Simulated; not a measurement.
# Ca2CuO3: the cost of one run

Program: an electronic-structure code. Level of theory: DFT r²SCAN, scalar-relativistic, plane waves, PAW (the target; the first runs use scalar-relativistic PBE). These are calculated values, not measurements.

4 further runs of the same task are left out: 3 that didn't finish, 1 set aside as unsound or not needed. Runs told in other sessions of the task aren't counted.

### Step 1. The starting structure

It takes space group Immm (No. 71, orthorhombic). Conventional cell: a = 3.270 Å, b = 3.792 Å, c = 12.280 Å, α = 90.00°, β = 90.00°, γ = 90.00°. Ca (site symmetry mm2) has 7 O at 2.33 to 2.51 Å in its first shell of neighbours. Cu (site symmetry mmm) is surrounded by 4 O at 1.90 to 1.96 Å. O (site symmetry mm2) is surrounded by 1 Cu at 1.96 Å and 5 Ca at 2.33 to 2.51 Å. Around O (site symmetry mmm) lie 2 Cu at 1.90 Å and 4 Ca at 2.46 Å.

Coordinates:

```xyz
6
Lattice="-1.6349 1.8958 6.1398 1.6349 -1.8958 6.1398 1.6349 1.8958 -6.1398" Properties=species:S:1:pos:R:3 pbc="T T T"
Ca    0.0000    1.8958    4.2979
Ca    1.6349    0.0000    1.8419
Cu    0.0000    1.8958    0.0000
O     0.0000    1.8958    1.9647
O     1.6349    0.0000    4.1751
O     0.0000    0.0000    0.0000
```

Starting moments: Cu 1.00 μB.

### Step 2. Relaxing cell and atoms (PBE, 8×8×8 mesh)

input.yaml

```yaml
crystal:
  lattice:
    - [-1.634913661, 1.8957774548, 6.1398307141]
    - [1.634913661, -1.8957774548, 6.1398307141]
    - [1.634913661, 1.8957774548, -6.1398307141]
  atoms:
    - { symbol: Ca, position: [0.85, 0.35, 0.5] }
    - { symbol: Ca, position: [0.15, 0.65, 0.5] }
    - { symbol: Cu, position: [0.5, 0.0, 0.5], spin: 1.0 }
    - { symbol: O, position: [0.66, 0.16, 0.5] }
    - { symbol: O, position: [0.34, 0.84, 0.5] }
    - { symbol: O, position: [0.0, 0.0, 0.0] }
basis:
  ecutwfc: 420
  ecutrho_ratio: 4
kpoints:
  mp_grid: { grid: [8, 8, 8] }
hamiltonian:
  xc: pbe
scf:
  occupations: { method: gaussian, width: 0.05 }
output:
  forces: true
  stress: true
  eigenvalues: true
  populations: true
magnetization:
  spin_polarized: true
relax:
  f_tol: 0.03
  max_steps: 60
  cell: { stress_tol: 0.3 }
```

Run with:

```console
> dft run input.yaml --threads 4 --pin off --max-ram 7168MiB --backend cpu --events-out ev --progress --plain --runs-dir out
```

**Question.** How long does this run take on 4 threads of Arm Neoverse V2, shared host, and how much memory does it need?

About 53 s, with a peak of 0.65 GiB.
